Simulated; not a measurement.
# Ta2W3: a trial structure relaxed, part 3 of 3

The task: take a trial cell of Ta2W3 to zero force and stress.

DFT PBE, scalar-relativistic, plane waves, PAW. The steps go on from the part before.

## Step 4: Relaxation on the finer mesh

The end of the coarse run is made exact in the group found at a tolerance of 0.06 Å and reduced to its primitive cell.

input.yaml

```yaml
crystal:
  lattice:
    - [4.7015036539, 0.0, 0.0]
    - [0.0, 4.7015036539, 0.0]
    - [0.0, 0.0, 4.7015036539]
  atoms:
    - { symbol: Ta, position: [0.0, 0.0, 0.0] }
    - { symbol: Ta, position: [0.5, 0.5, 0.5] }
    - { symbol: W, position: [0.0, 0.5, 0.5] }
    - { symbol: W, position: [0.5, 0.0, 0.5] }
    - { symbol: W, position: [0.5, 0.5, 0.0] }
basis:
  ecutwfc: 420
kpoints:
  mp_grid: { grid: [8, 8, 8] }
hamiltonian:
  xc: pbe
scf:
  occupations: { method: gaussian, width: 0.1 }
output:
  forces: true
  stress: true
  eigenvalues: true
relax:
  adjacent_minimum: "off"
  f_tol: 0.01
  max_steps: 80
  cell: { stress_tol: 0.05 }
```

The run is started by

```
> dft run input.yaml --threads 1 --pin off --max-ram 2560MiB --backend cpu --events-out ev --progress --plain --runs-dir out
```

What it wrote:

```text
Warning: RAYON_NUM_THREADS=1 ignored (pool sized by the plan → 1); use --threads N
Engine: dft, x86_64-unknown-linux-gnu
Pseudopotentials: kind: paw
Pseudopotential: Ta, paw, valence charge 13, recommended cutoff 420 eV (normal), Ta.paw
Pseudopotential: W, paw, valence charge 14, recommended cutoff 420 eV (normal), W.paw
Functional definition: PBE
  parameter kappa = 0.804
  parameter beta = 0.06672455060314922
  exchange = pbe_x(kappa = kappa, mu = beta*pi^2/3)
  correlation = pbe_c(beta = beta)
Crystal: 5 atoms, lattice volume = 103.923 Å³
Basis set: ecut = 420 eV, 2007 PW (Γ), exchange–correlation on 64×64×64 points (8 copies of the dense FFT grid, shifted against one another)
Bands: 41, of which v1, the nominal top of the filled ones, is band 34 counted from 1 (33 counted from 0)
Symmetry: 48 space group operations
Space group: Pm-3m (ITA 221), of the structure as read, at distance tolerance 4.7e-5 Å
k-points: 35 of 512
Non-local potential: Ta, projectors of the file, l = 0: 3, l = 1: 2, l = 2: 2, l = 3: 1
Non-local potential: W, projectors of the file, l = 0: 3, l = 1: 2, l = 2: 2, l = 3: 1
PAW form: soft (Blöchl's): semilocal exchange-correlation on the pseudo side does not see the compensation charge
PAW one-centre angular grid: Ta, 590 points (default); XC on 64 Gauss nodes
PAW one-centre angular grid: W, 590 points (default); XC on 64 Gauss nodes
Initial density: superposition of atomic densities (neutral atoms: chi_scale 0, normalization atom), corrected by the library's trained network
Initial wavefunctions: pseudopotential atomic-orbital guess
Functional: x = pbe(κ = 0.804, μ = 0.2195149727645171), c = pbe(β = 0.06672455060314922)
SCF iter   1: F=—  HF=-51007.781221 eV  |F-HF|=—  |Δ(HF+E_count)|=         —  Δρ=6.28e-3  dr2=3.06e-2  ethr=1.77e-3  ⟨swp⟩=4.3  Hψ=5388  notcnv=0
preconditioner: auto → Kerker (q_TF=auto, 2.542 Å⁻¹)  [metal: Δε(μ)=0.011 eV  Ē_g=3.876 eV  σ=0.100 eV  W_gap=0.06  n_scr=26 (ndim 8)  ℏωp=19.3 eV  f_vac=0.000  D(μ)=6.70/eV (n_scr^D=80)]
SCF iter   2: F=—  HF=-51007.775948 eV  |F-HF|=—  |Δ(HF+E_count)|=   5.27e-3  Δρ=3.58e-3  dr2=1.07e-2  ethr=4.50e-5  ⟨swp⟩=1.1  Hψ=1747  notcnv=0  defer=1
SCF iter   3: F=—  HF=-51007.773679 eV  |F-HF|=—  |Δ(HF+E_count)|=   2.27e-3  Δρ=5.30e-4  dr2=4.14e-4  ethr=1.58e-5  ⟨swp⟩=2.0  Hψ=1832  notcnv=0  defer=1
SCF iter   4: F=—  HF=-51007.773609 eV  |F-HF|=—  |Δ(HF+E_count)|=   7.08e-5  Δρ=1.27e-4  dr2=2.48e-5  ethr=6.08e-7  ⟨swp⟩=2.0  Hψ=1740  notcnv=0  defer=1
SCF iter   5: F=—  HF=-51007.773553 eV  |F-HF|=—  |Δ(HF+E_count)|=   5.54e-5  Δρ=4.78e-5  dr2=2.77e-6  ethr=3.65e-8  ⟨swp⟩=2.0  Hψ=1841  notcnv=0  defer=1
SCF iter   6: F=-51007.773553 eV  HF=-51007.773553 eV  |F-HF|=1.32e-8  |Δ(HF+E_count)|=   2.20e-7  Δρ=8.99e-6  dr2=7.61e-8  ethr=1.47e-10  ⟨swp⟩=8.6  Hψ=6391  notcnv=0
SCF 1 converged in 6 iterations: F = -51007.773553 eV  dr2 = 7.61e-8
relax step   1: F+E_penalty+E_count = -51007.77355296 eV  Δ(F+E_penalty+E_count) = +0.000e0 eV  max|allowed force component| = 3.508e-29 eV/Å  Δτ_max = 0.0000 Å  P = +2.371 GPa  Ω = 103.923 Å³  (6 SCF iters, dr2 threshold 1.00e-7 eV, accepted)
Crystal: 5 atoms, lattice volume = 106.693 Å³
Basis set: ecut = 420 eV, 2103 PW (Γ), exchange–correlation on 64×64×64 points (8 copies of the dense FFT grid, shifted against one another)
Initial density: handed on by an earlier stage of this run
Initial wavefunctions: those handed on with the density
iter 1 solved again at ethr=5.21e-5 eV; its pass at ethr=3.10e-3 eV (dr2=3.54e-2 eV) is discarded
SCF iter   1: F=—  HF=-51007.782039 eV  |F-HF|=—  |Δ(HF+E_count)|=         —  Δρ=2.99e-3  dr2=3.49e-2  ethr=5.21e-5  ⟨swp⟩=1.2  Hψ=6431  notcnv=0
preconditioner: auto → Kerker (q_TF=auto, 2.531 Å⁻¹)  [metal: Δε(μ)=0.015 eV  Ē_g=3.760 eV  σ=0.100 eV  W_gap=0.08  n_scr=26 (ndim 8)  ℏωp=19.0 eV  f_vac=0.000  D(μ)=6.72/eV (n_scr^D=80)]
SCF iter   2: F=—  HF=-51007.777473 eV  |F-HF|=—  |Δ(HF+E_count)|=   4.57e-3  Δρ=1.40e-3  dr2=8.03e-3  ethr=5.13e-5  ⟨swp⟩=2.0  Hψ=1677  notcnv=0
SCF iter   3: F=—  HF=-51007.776133 eV  |F-HF|=—  |Δ(HF+E_count)|=   1.34e-3  Δρ=2.56e-4  dr2=1.57e-4  ethr=1.18e-5  ⟨swp⟩=2.1  Hψ=1772  notcnv=0
SCF iter   4: F=—  HF=-51007.776029 eV  |F-HF|=—  |Δ(HF+E_count)|=   1.05e-4  Δρ=7.05e-5  dr2=7.76e-6  ethr=2.30e-7  ⟨swp⟩=2.0  Hψ=1917  notcnv=0
SCF iter   5: F=—  HF=-51007.776027 eV  |F-HF|=—  |Δ(HF+E_count)|=   1.81e-6  Δρ=1.91e-5  dr2=5.61e-7  ethr=1.14e-8  ⟨swp⟩=2.1  Hψ=1855  notcnv=0
SCF iter   6: F=-51007.776027 eV  HF=-51007.776027 eV  |F-HF|=1.27e-9  |Δ(HF+E_count)|=   5.52e-8  Δρ=4.09e-6  dr2=1.77e-8  ethr=7.35e-10  ⟨swp⟩=5.8  Hψ=5346  notcnv=0
SCF 2 converged in 6 iterations: F = -51007.776027 eV  dr2 = 1.77e-8
relax step   2: F+E_penalty+E_count = -51007.77602670 eV  Δ(F+E_penalty+E_count) = -2.474e-3 eV  max|allowed force component| = 1.793e-29 eV/Å  Δτ_max = 0.0000 Å  P = -1.884 GPa  Ω = 106.693 Å³  energy of the carried Pulay correction = -8.362e-4 eV  (6 SCF iters, dr2 threshold 5.00e-7 eV, accepted)
Crystal: 5 atoms, lattice volume = 105.448 Å³
iter 1 solved again at ethr=9.70e-6 eV; its pass at ethr=3.10e-3 eV (dr2=6.60e-3 eV) is discarded
SCF iter   1: F=—  HF=-51007.785169 eV  |F-HF|=—  |Δ(HF+E_count)|=         —  Δρ=1.32e-3  dr2=6.54e-3  ethr=9.70e-6  ⟨swp⟩=2.0  Hψ=6327  notcnv=0
preconditioner: auto → Kerker (q_TF=auto, 2.536 Å⁻¹)  [metal: Δε(μ)=0.004 eV  Ē_g=3.832 eV  σ=0.100 eV  W_gap=0.02  n_scr=26 (ndim 8)  ℏωp=19.1 eV  f_vac=0.000  D(μ)=6.73/eV (n_scr^D=80)]
SCF iter   2: F=—  HF=-51007.784315 eV  |F-HF|=—  |Δ(HF+E_count)|=   8.54e-4  Δρ=6.16e-4  dr2=1.52e-3  ethr=9.62e-6  ⟨swp⟩=2.0  Hψ=1672  notcnv=0
SCF iter   3: F=—  HF=-51007.784060 eV  |F-HF|=—  |Δ(HF+E_count)|=   2.55e-4  Δρ=1.11e-4  dr2=2.96e-5  ethr=2.24e-6  ⟨swp⟩=2.0  Hψ=1782  notcnv=0
SCF iter   4: F=—  HF=-51007.783989 eV  |F-HF|=—  |Δ(HF+E_count)|=   7.10e-5  Δρ=3.00e-5  dr2=1.38e-6  ethr=4.36e-8  ⟨swp⟩=2.0  Hψ=1916  notcnv=0
iter 5 did not close the SCF: its close was put off for the readings that it lacked (scf_convergence_deferred on its scf_iter line)
SCF iter   5: F=-51007.783989 eV  HF=-51007.783989 eV  |F-HF|=2.64e-8  |Δ(HF+E_count)|=   3.18e-7  Δρ=7.86e-6  dr2=9.05e-8  ethr=2.03e-9  ⟨swp⟩=2.1  Hψ=1855  notcnv=0
SCF iter   6: F=-51007.783989 eV  HF=-51007.783989 eV  |F-HF|=1.53e-10  |Δ(HF+E_count)|=   8.00e-9  Δρ=1.64e-6  dr2=2.73e-9  ethr=1.33e-10  ⟨swp⟩=3.2  Hψ=4632  notcnv=0
SCF 3 converged in 6 iterations: F = -51007.783989 eV  dr2 = 2.73e-9
relax step   3: F+E_penalty+E_count = -51007.78398876 eV  Δ(F+E_penalty+E_count) = -7.962e-3 eV  max|allowed force component| = 8.783e-30 eV/Å  Δτ_max = 0.0000 Å  P = -0.049 GPa  Ω = 105.448 Å³  energy of the carried Pulay correction = -4.632e-4 eV  (6 SCF iters, dr2 threshold 5.00e-7 eV, accepted)
Initial wavefunctions: pseudopotential atomic-orbital guess (no wavefunctions were taken with the density)
iter 1 solved again at ethr=6.23e-8 eV; its pass at ethr=3.10e-3 eV (dr2=4.23e-5 eV) is discarded
SCF iter   1: F=—  HF=-51007.784376 eV  |F-HF|=—  |Δ(HF+E_count)|=         —  Δρ=2.02e-4  dr2=9.88e-7  ethr=6.23e-8  ⟨swp⟩=3.2  Hψ=8877  notcnv=0
preconditioner: auto → Kerker (q_TF=auto, 2.536 Å⁻¹)  [metal: Δε(μ)=0.008 eV  Ē_g=3.825 eV  σ=0.100 eV  W_gap=0.04  n_scr=26 (ndim 8)  ℏωp=19.1 eV  f_vac=0.000  D(μ)=6.69/eV (n_scr^D=80)]
SCF iter   2: F=—  HF=-51007.784411 eV  |F-HF|=—  |Δ(HF+E_count)|=   3.53e-5  Δρ=1.03e-4  dr2=2.57e-7  ethr=1.45e-9  ⟨swp⟩=1.9  Hψ=1621  notcnv=0
SCF iter   3: F=—  HF=-51007.784446 eV  |F-HF|=—  |Δ(HF+E_count)|=   3.44e-5  Δρ=8.10e-7  dr2=2.94e-10  ethr=3.78e-10  ⟨swp⟩=1.0  Hψ=1435  notcnv=0
SCF iter   4: F=—  HF=-51007.784446 eV  |F-HF|=—  |Δ(HF+E_count)|=  2.84e-10  Δρ=3.30e-7  dr2=7.04e-11  ethr=1.00e-12  ⟨swp⟩=3.1  Hψ=2834  notcnv=0
iter 5 did not close the SCF: its close was put off for the readings that it lacked (scf_convergence_deferred on its scf_iter line)
SCF iter   5: F=-51007.784446 eV  HF=-51007.784446 eV  |F-HF|=7.28e-12  |Δ(HF+E_count)|=  1.46e-11  Δρ=6.86e-8  dr2=6.91e-12  ethr=1.00e-12  ⟨swp⟩=1.0  Hψ=1435  notcnv=0
iter 6 did not close the SCF: its close was put off for the readings that it lacked (scf_convergence_deferred on its scf_iter line)
SCF iter   6: F=-51007.784446 eV  HF=-51007.784446 eV  |F-HF|=1.46e-11  |Δ(HF+E_count)|=  7.28e-12  Δρ=2.89e-8  dr2=1.20e-12  ethr=1.00e-12  ⟨swp⟩=1.0  Hψ=1435  notcnv=0
iter 7 did not close the SCF: its close was put off for the readings that it lacked (scf_convergence_deferred on its scf_iter line)
SCF iter   7: F=-51007.784446 eV  HF=-51007.784446 eV  |F-HF|=7.28e-12  |Δ(HF+E_count)|=  7.28e-12  Δρ=1.00e-8  dr2=1.42e-13  ethr=1.00e-12  ⟨swp⟩=1.0  Hψ=1435  notcnv=0
iter 8 did not close the SCF: its close was put off for the readings that it lacked (scf_convergence_deferred on its scf_iter line)
SCF iter   8: F=-51007.784446 eV  HF=-51007.784446 eV  |F-HF|=7.28e-12  |Δ(HF+E_count)|=  1.46e-11  Δρ=5.32e-9  dr2=4.92e-14  ethr=1.00e-12  ⟨swp⟩=1.0  Hψ=1435  notcnv=0
SCF iter   9: F=-51007.784446 eV  HF=-51007.784446 eV  |F-HF|=7.28e-12  |Δ(HF+E_count)|=  7.28e-12  Δρ=1.23e-9  dr2=2.51e-15  ethr=1.00e-12  ⟨swp⟩=1.9  Hψ=3195  notcnv=0
SCF 4 converged in 9 iterations: F = -51007.784446 eV  dr2 = 2.51e-15
relax step   4: F+E_penalty+E_count = -51007.78444568 eV  Δ(F+E_penalty+E_count) = -4.569e-4 eV  max|allowed force component| = 1.478e-29 eV/Å  Δτ_max = 0.0000 Å  P = -0.047 GPa  Ω = 105.448 Å³  stress off target by 4.72e-2 GPa  SCF on the basis re-selected at this cell (its energy is not comparable with the rows above)  (9 SCF iters)
basis re-selected at this cell: Δ(F+E_penalty+E_count) = -4.569e-4 eV, ΔP = +0.002 GPa vs the last step (what re-selecting the basis moved, of the pressure what is left beyond the Pulay correction that the steps carried, after the strain that the cell walked since its last selection, with what the two solves' SCF thresholds leave and, on support functions, any second-order correction that the steps lacked; it is no measure of the basis error at this ecutwfc). This SCF's stress stands 4.72e-2 GPa from its target on what of the cell is left free (relax.cell.stress_tol is 5.00e-2 GPa) and its largest allowed force component is 1.48e-29 eV/Å (relax.f_tol is 1.00e-2 eV/Å): within both
SCF converged after 9 iterations
Free energy (F): -51007.784446 eV
Harris-Foulkes:  -51007.784446 eV  (|F-HF|=7.28e-12)
Internal energy: -51007.751001 eV  (E = F + TS)
E sigma→0 (E₀):  -51007.767723 eV
Entropy (-TS):   -0.033444 eV (-6.689 meV/atom)
Fermi energy:    15.764905 eV
--- Per-component energies (eV) ---
  E_band       = -809.721611
  E_kinetic    = 2073.841464
  E_local      = -4434.100366  (includes V_loc(G=0)·N_el)
  E_nonlocal   = 43.065161
  E_hartree    = 1612.273082
  E_xc         = -1228.449677
  E_vxc        = -1112.258573  (∫ρ·V_xc dr)
  E_paw        = -42484.279226  (= ΣΔE_a)
  E_vpaw       = -604.815584  (= ΣTr[D̂ρ^β])
  E_aug_tail   = 0.000121  (compensation charges beyond the density's cutoff)
  E_ewald      = -6590.101562
  E_smearing   = -0.033444  (= −TS)
  E_closure    = 0.000000  (closes the sum)
  Σ components = -51007.784446   (vs F -51007.784446, Δ=0.00e0)
--- Forces (eV/Å), atoms counted from 1 ---
  atom   1  Ta    -0.00000000     0.00000000    -0.00000000
  atom   2  Ta     0.00000000    -0.00000000     0.00000000
  atom   3  W      0.00000000     0.00000000    -0.00000000
  atom   4  W     -0.00000000     0.00000000     0.00000000
  atom   5  W      0.00000000    -0.00000000     0.00000000
  max |Σ_I F_I| component: 1.03e-29 eV/Å
--- Stress (GPa, compression-positive) ---
       -0.047205       0.000000      -0.000000
        0.000000      -0.047205      -0.000000
       -0.000000      -0.000000      -0.047205
  P = ⅓ Tr σ = -0.0472 GPa (-0.472 kbar)
--- Band table (eV; the first three rows and the last of 35) ---
  k-point 0: bands = ["-58.0974", "-58.0740", "-58.0740", "-53.0613", "-50.8726", "-23.0320", "-23.0320", "-23.0320", "-22.2545", "-22.2545", "-22.2545", "-22.2507", "-22.2507", "-22.2507", "-19.3893", "-19.3893", "-19.3893", "-17.2145", "-17.2145", "-17.2145", "8.3284", "10.9021", "10.9021", "10.9021", "11.4256", "11.4256", "12.1335", "12.8078", "12.8078", "14.9280", "14.9280", "14.9280", "17.0333", "17.0333", "17.0333", "17.9963", "17.9963", "18.2004", "18.2004", "18.2004", "18.3913"]
  k-point 1: bands = ["-58.0965", "-58.0744", "-58.0740", "-53.0613", "-50.8739", "-23.0297", "-23.0297", "-22.9747", "-22.2568", "-22.2556", "-22.2556", "-22.2515", "-22.2515", "-22.2509", "-19.3900", "-19.3895", "-19.3895", "-17.3114", "-17.2164", "-17.2164", "8.4833", "10.9337", "11.0285", "11.0285", "11.4578", "11.5820", "12.2531", "12.8654", "12.8962", "14.8411", "15.0041", "15.0041", "16.4818", "16.4818", "16.5748", "17.8716", "17.9950", "18.1982", "18.2008", "18.2476", "18.2476"]
  k-point 2: bands = ["-58.0940", "-58.0756", "-58.0740", "-53.0613", "-50.8770", "-23.0244", "-23.0244", "-22.8268", "-22.2649", "-22.2596", "-22.2596", "-22.2519", "-22.2519", "-22.2514", "-19.3919", "-19.3900", "-19.3900", "-17.5509", "-17.2208", "-17.2208", "8.9017", "11.0143", "11.3817", "11.3817", "11.5296", "11.5835", "12.8542", "13.1362", "13.1605", "14.6324", "15.1793", "15.1793", "15.6422", "15.6422", "15.8870", "17.4448", "17.5513", "17.7702", "17.7702", "18.0182", "18.2019"]
  k-point 34: bands = ["-58.0779", "-58.0779", "-58.0779", "-53.0613", "-50.8994", "-22.6318", "-22.5521", "-22.5521", "-22.3367", "-22.3367", "-22.3367", "-22.1980", "-22.1980", "-22.1980", "-19.3898", "-19.3898", "-19.3898", "-17.9425", "-17.9425", "-17.9425", "11.9598", "11.9598", "11.9598", "12.0232", "13.9935", "13.9935", "13.9935", "14.9489", "14.9489", "14.9489", "15.2266", "15.6706", "15.6706", "15.7702", "15.7702", "15.7702", "17.4207", "17.4207", "18.0549", "18.0549", "18.0549"]
--- Relaxed structure (3 steps of the walk, 3 accepted, 1 SCFs on fresh bases) ---
  F+E_penalty+E_count = -51007.78444568 eV   max|allowed force component| = 1.478e-29 eV/Å   (the final SCF, on the basis selected at the relaxed cell)
  cell:  # Å, volume = 105.4482 Å³
    - [4.724397046528674, -1.1555579666323415e-33, 7.703719777548943e-34]
    - [-6.4197664812907865e-34, 4.724397046528674, 9.62964972193618e-35]
    - [2.5679065925163148e-34, 9.62964972193618e-35, 4.724397046528674]
  atoms:
    - { symbol: Ta, position: [-2.491984414100012e-35, -1.4321442961974847e-36, -1.450812843813877e-36] }
    - { symbol: Ta, position: [0.5, 0.5, 0.5] }
    - { symbol: W, position: [9.216928654761499e-36, 0.5, 0.5] }
    - { symbol: W, position: [0.5, -1.8455192791890023e-36, 0.5] }
    - { symbol: W, position: [0.5, 0.5, 6.8273545590182315e-37] }
```

It took 22 s on 1 thread of Intel Xeon Platinum 8488C (Sapphire Rapids), shared host; peak memory 0.47 GiB.

The steps of the relaxation:

| step | E - E(step 1) (eV/cell) | largest force component (eV/Å) | pressure (GPa) | volume (Å³) |
| --- | --- | --- | --- | --- |
| 1 | 0.0000 | 0.0000 | 2.37 | 103.92 |
| 2 | -0.0025 | 0.0000 | -1.88 | 106.69 |
| 3 | -0.0104 | 0.0000 | -0.05 | 105.45 |
| 4 | -0.0109 | 0.0000 | -0.05 | 105.45 |

Step 1 is the start. Step 4 repeats the geometry before it on a plane-wave basis chosen anew for that cell, so its energy need not be comparable with the rows above.

|  | before | after | change |
| --- | --- | --- | --- |
| a (Å) | 4.702 | 4.724 | +0.5 % |
| b (Å) | 4.702 | 4.724 | +0.5 % |
| c (Å) | 4.702 | 4.724 | +0.5 % |
| volume (Å³/atom) | 20.78 | 21.09 | +1.5 % |
| shortest distance (Å) | 2.351 | 2.362 | +0.5 % |
| space group (0.01 Å) | Pm-3m | Pm-3m | same |

Forces and stress were held to the start's 48 operations: a distortion of lower symmetry was not tested.

## Step 5: Results

This closing draws on all 3 parts. Changes of volume or cell count from the first structure of part 1.

| quantity | value |
| --- | --- |
| symmetry at the end (tolerance 0.05 Å) | space group Pm-3m (No. 221) |
| conventional cell | a = 4.724 Å, b = 4.724 Å, c = 4.724 Å, α = 90.00°, β = 90.00°, γ = 90.00° |
| volume | 21.09 Å³/atom |
| energy over the elements | +2.24 eV/atom |
| gap on the mesh | none (metal) |

The space group Pm-3m (No. 221) is kept, and the volume per atom grows by 25.4 % from the first guess. The formation energy is positive, so the separate elements lie lower. No finished test with a distortion of lower symmetry is shown, so the end may be a saddle point. Spin-orbit coupling is left out for Ta, W.
